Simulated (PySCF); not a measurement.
# Al2H4Cl2 (SMILES [AlH2-]1[Cl+][AlH2-][Cl+]1) at 6 levels

Aim: a comparison of 6 runs (HF/3-21G, HF/def2-SVP, B3LYP/6-31G*, PBE0/def2-SVP, TPSS/6-31+G*, TPSS/def2-SVPD) of Al2H4Cl2. The job is set up through a Python script.

The results are computed with PySCF 2.14.0.

### Step 1. The structure to begin with

Al2H4Cl2: 8 atoms, total charge 0, spin state singlet. SMILES: `[AlH2-]1[Cl+][AlH2-][Cl+]1`. The shape is that of a PBE0-D4/def2-TZVP optimisation.

Bond lengths: Al1–Cl2 2.300 Å, Cl2–Al3 2.300 Å, Al1–Cl4 2.300 Å, Al3–Cl4 2.300 Å, Al1–H5 1.573 Å, Al1–H6 1.573 Å, Al3–H7 1.573 Å, Al3–H8 1.573 Å. Some angles: Al1–Cl2–Al3 89.2°, Cl2–Al1–Cl4 90.8°, Cl2–Al3–Cl4 90.8°, Al1–Cl4–Al3 89.2°, Cl2–Al1–H5 108.1°, Cl2–Al1–H6 108.1°, Cl4–Al1–H5 108.1°, Cl4–Al1–H6 108.2°, Cl2–Al3–H7 108.1°, Cl2–Al3–H8 108.2°.

### Step 2. Energy and gradient at HF/3-21G (run 1)

Contents of run.py:

```python
# [AlH2-]1[Cl+][AlH2-][Cl+]1
import pyscf.grad
from pyscf import gto

molecule = gto.Mole()
molecule.atom = '''
Al    -1.214527     2.777897    -0.346576
Cl     2.495194     1.257046     1.331501
Al     1.214716    -2.777897     0.346198
Cl    -2.504076    -1.258558    -1.312793
H     -0.574477     4.178373    -2.888824
H     -2.899785     3.778507     1.887836
H      2.896572    -3.760177    -1.899175
H      0.586571    -4.195192     2.882021
'''
molecule.charge = 0
molecule.basis = '3-21g'
molecule.unit = 'bohr'
molecule.verbose = 3
molecule.max_memory = 1860
molecule.build()

mf = molecule.RHF()
mf.conv_tol = 1e-10
mf.kernel()
if not mf.converged:
    mf = mf.newton().run(mf.mo_coeff, mf.mo_occ)

etot = mf.e_tot
print(f'total energy: {etot:.8f} hartree')
grad = mf.Gradients().kernel()
mf.analyze()
```

Command:

```
$ OMP_NUM_THREADS=1 python run.py
```

Log:

```text
converged SCF energy = -1398.22445308403
[... 14 lines left out ...]
MO #5   energy= -10.5416130794048  occ= 2
[... 10 lines left out ...]
MO #16  energy= -3.23690338087244  occ= 2
[... 10 lines left out ...]
MO #27  energy= -0.520883871917018 occ= 2
[... 10 lines left out ...]
MO #38  energy= 0.197107471317812  occ= 0
[... 10 lines left out ...]
MO #49  energy= 0.76755890007624   occ= 0
[... 10 lines left out ...]
MO #60  energy= 1.47874028010142   occ= 0
[... 9 lines left out ...]
Dipole moment(X, Y, Z, Debye):  0.00261,  0.00020, -0.00629
```

Run time: 6 s. Hardware: 1 thread of Intel Xeon at 2.50GHz (Skylake/Cascade Lake), shared host; peak memory 0.13 GiB.

### Step 3. Energy and gradient at HF/def2-SVP (run 2)

Contents of calc.py:

```python
from pyscf import gto, scf

molecule = gto.M(
    atom=[
    ('Al', (-0.642700, 1.470000, -0.183400)),
    ('Cl', (1.320400, 0.665200, 0.704600)),
    ('Al', (0.642800, -1.470000, 0.183200)),
    ('Cl', (-1.325100, -0.666000, -0.694700)),
    ('H', (-0.304000, 2.211100, -1.528700)),
    ('H', (-1.534500, 1.999500, 0.999000)),
    ('H', (1.532800, -1.989800, -1.005000)),
    ('H', (0.310400, -2.220000, 1.525100)),
],
    verbose=4,
    max_memory=1860,
    basis='def2-svp',
)

mf = scf.RHF(molecule)
mf.conv_tol = 1e-10
mf.kernel()
if not mf.converged:
    mf = mf.newton().run(mf.mo_coeff, mf.mo_occ)

e_tot = mf.e_tot
print(f'total energy: {e_tot:.8f} hartree')
grad = mf.nuc_grad_method().kernel()
dip = mf.dip_moment()
pop, q = mf.mulliken_pop()
```

Command:

```
$ OMP_NUM_THREADS=1 python calc.py
```

Log:

```text
PySCF version 2.14.0

[... 60 lines left out ...]
converged SCF energy = -1404.87809341784
total energy: -1404.87809342 hartree
[... 11 lines left out ...]
Dipole moment(X, Y, Z, Debye): -0.00136, -0.00050,  0.00187
[... 101 lines left out ...]
charge of    7H =     -0.24085
```

Run time: 17 s. Hardware: 1 thread of Intel Xeon at 2.50GHz (Skylake/Cascade Lake), shared host; peak memory 0.19 GiB.

### Step 4. Energy and forces at B3LYP/6-31G(d) (Cartesian functions) (run 3)

Contents of input.py:

```python
# [AlH2-]1[Cl+][AlH2-][Cl+]1
import pyscf.grad
from pyscf import gto, dft

mol = gto.M(
    atom='''
Al      -0.642700       1.470000      -0.183400
Cl       1.320400       0.665200       0.704600
Al       0.642800      -1.470000       0.183200
Cl      -1.325100      -0.666000      -0.694700
H       -0.304000       2.211100      -1.528700
H       -1.534500       1.999500       0.999000
H        1.532800      -1.989800      -1.005000
H        0.310400      -2.220000       1.525100
''',
    cart=True,
    charge=0,
    basis='6-31g*',
    max_memory=1860,
    verbose=3,
)

mf = dft.RKS(mol)
mf.xc = 'b3lyp'
mf.grids.level = 5
mf.conv_tol = 1e-10
mf.kernel()
if not mf.converged:
    mf = mf.newton().run(mf.mo_coeff, mf.mo_occ)

energy = mf.e_tot
print('E = %.10f Eh' % energy)
grad = mf.Gradients().kernel()
dip = mf.dip_moment()
pop, q = mf.mulliken_pop()
```

Command:

```
$ OMP_NUM_THREADS=1 python input.py
```

Log:

```text
converged SCF energy = -1407.80989671475
[... 9 lines left out ...]
Dipole moment(X, Y, Z, Debye): -0.00091, -0.00041,  0.00100
[... 93 lines left out ...]
charge of    7H =     -0.07475
```

It took 70 s on 1 thread of Intel Xeon at 2.50GHz (Skylake/Cascade Lake), shared host; peak memory 0.82 GiB.

Runs 4 to 5 aren't shown in full; the table further down has their settings and results.

### Step 5. Energy and gradient at TPSS/def2-SVPD (run 6)

Contents of run.py:

```python
from pyscf import gto, dft

mol = gto.M(
    atom='''
Al    -0.642700     1.470000    -0.183400
Cl     1.320400     0.665200     0.704600
Al     0.642800    -1.470000     0.183200
Cl    -1.325100    -0.666000    -0.694700
H     -0.304000     2.211100    -1.528700
H     -1.534500     1.999500     0.999000
H      1.532800    -1.989800    -1.005000
H      0.310400    -2.220000     1.525100
''',
    max_memory=1860,
    charge=0,
    verbose=4,
    basis='def2-svpd',
)

ks = dft.RKS(mol)
ks.xc = 'tpss'
ks.grids.level = 5
ks.conv_tol = 1e-10
ks.kernel()
if not ks.converged:
    ks = ks.newton().run(ks.mo_coeff, ks.mo_occ)

e_tot = ks.e_tot
print('Final energy', e_tot)
grad = ks.nuc_grad_method().kernel()
ks.analyze()
```

Command:

```
$ OMP_NUM_THREADS=1 python run.py
```

Log:

```text
PySCF version 2.14.0

[... 111 lines left out ...]
MO #14  energy= -4.0212139282154   occ= 2
[... 23 lines left out ...]
MO #38  energy= 0.0129044819664106 occ= 0
[... 23 lines left out ...]
MO #62  energy= 0.205538008506317  occ= 0
[... 23 lines left out ...]
MO #86  energy= 0.494529566767537  occ= 0
[... 23 lines left out ...]
MO #110 energy= 0.985728327773264  occ= 0
[... 23 lines left out ...]
MO #134 energy= 2.23408543130125   occ= 0
[... 145 lines left out ...]
Dipole moment(X, Y, Z, Debye): -0.00173, -0.00053,  0.00281
```

Wall time 1.9 min (1 thread of Intel Xeon at 2.50GHz (Skylake/Cascade Lake), shared host); peak memory 1.5 GiB.

### Step 6. The series

| run | level | Cartesian functions | integration grid | energy (Eh) | dipole moment (D) | HOMO energy (eV) | LUMO energy (eV) | wall time |
| --- | --- | --- | --- | --- | --- | --- | --- | --- |
| 1 | HF/3-21G | no | – | -1398.224453 | 0.01 | -11.79 | 1.78 | 6 s |
| 2 | HF/def2-SVP | no | – | -1404.878093 | 0.00 | -11.60 | 2.16 | 17 s |
| 3 | B3LYP/6-31G* (Cartesian functions) | yes | 5 | -1407.809897 | 0.00 | -8.21 | -1.04 | 70 s |
| 4 | PBE0/def2-SVP | no | 5 | -1406.827535 | 0.00 | -8.40 | -0.83 | 50 s |
| 5 | TPSS/6-31+G* (spherical functions) | no | 5 | -1407.823449 | 0.00 | -7.44 | -1.54 | 1.7 min |
| 6 | TPSS/def2-SVPD | no | 5 | -1407.474969 | 0.00 | -7.38 | -1.54 | 1.9 min |

### Step 7. Summary of results

| quantity | value |
| --- | --- |
| run 6: total energy | -1407.47497 Eh |
| run 6: dipole moment | 0.00 D |
| run 6: HOMO energy | -7.38 eV |
| run 6: LUMO energy | -1.54 eV |
| run 6: HOMO–LUMO gap | 5.84 eV |
| run 6: largest force on an atom | 0.481 eV/Å |

The HOMO–LUMO gap runs from 5.84 eV (TPSS/def2-SVPD) to 13.75 eV (HF/def2-SVP). The two ends differ in method and basis. Totals of different functionals can't be ranked against each other. All runs together took 6 min, the longest 1.9 min.
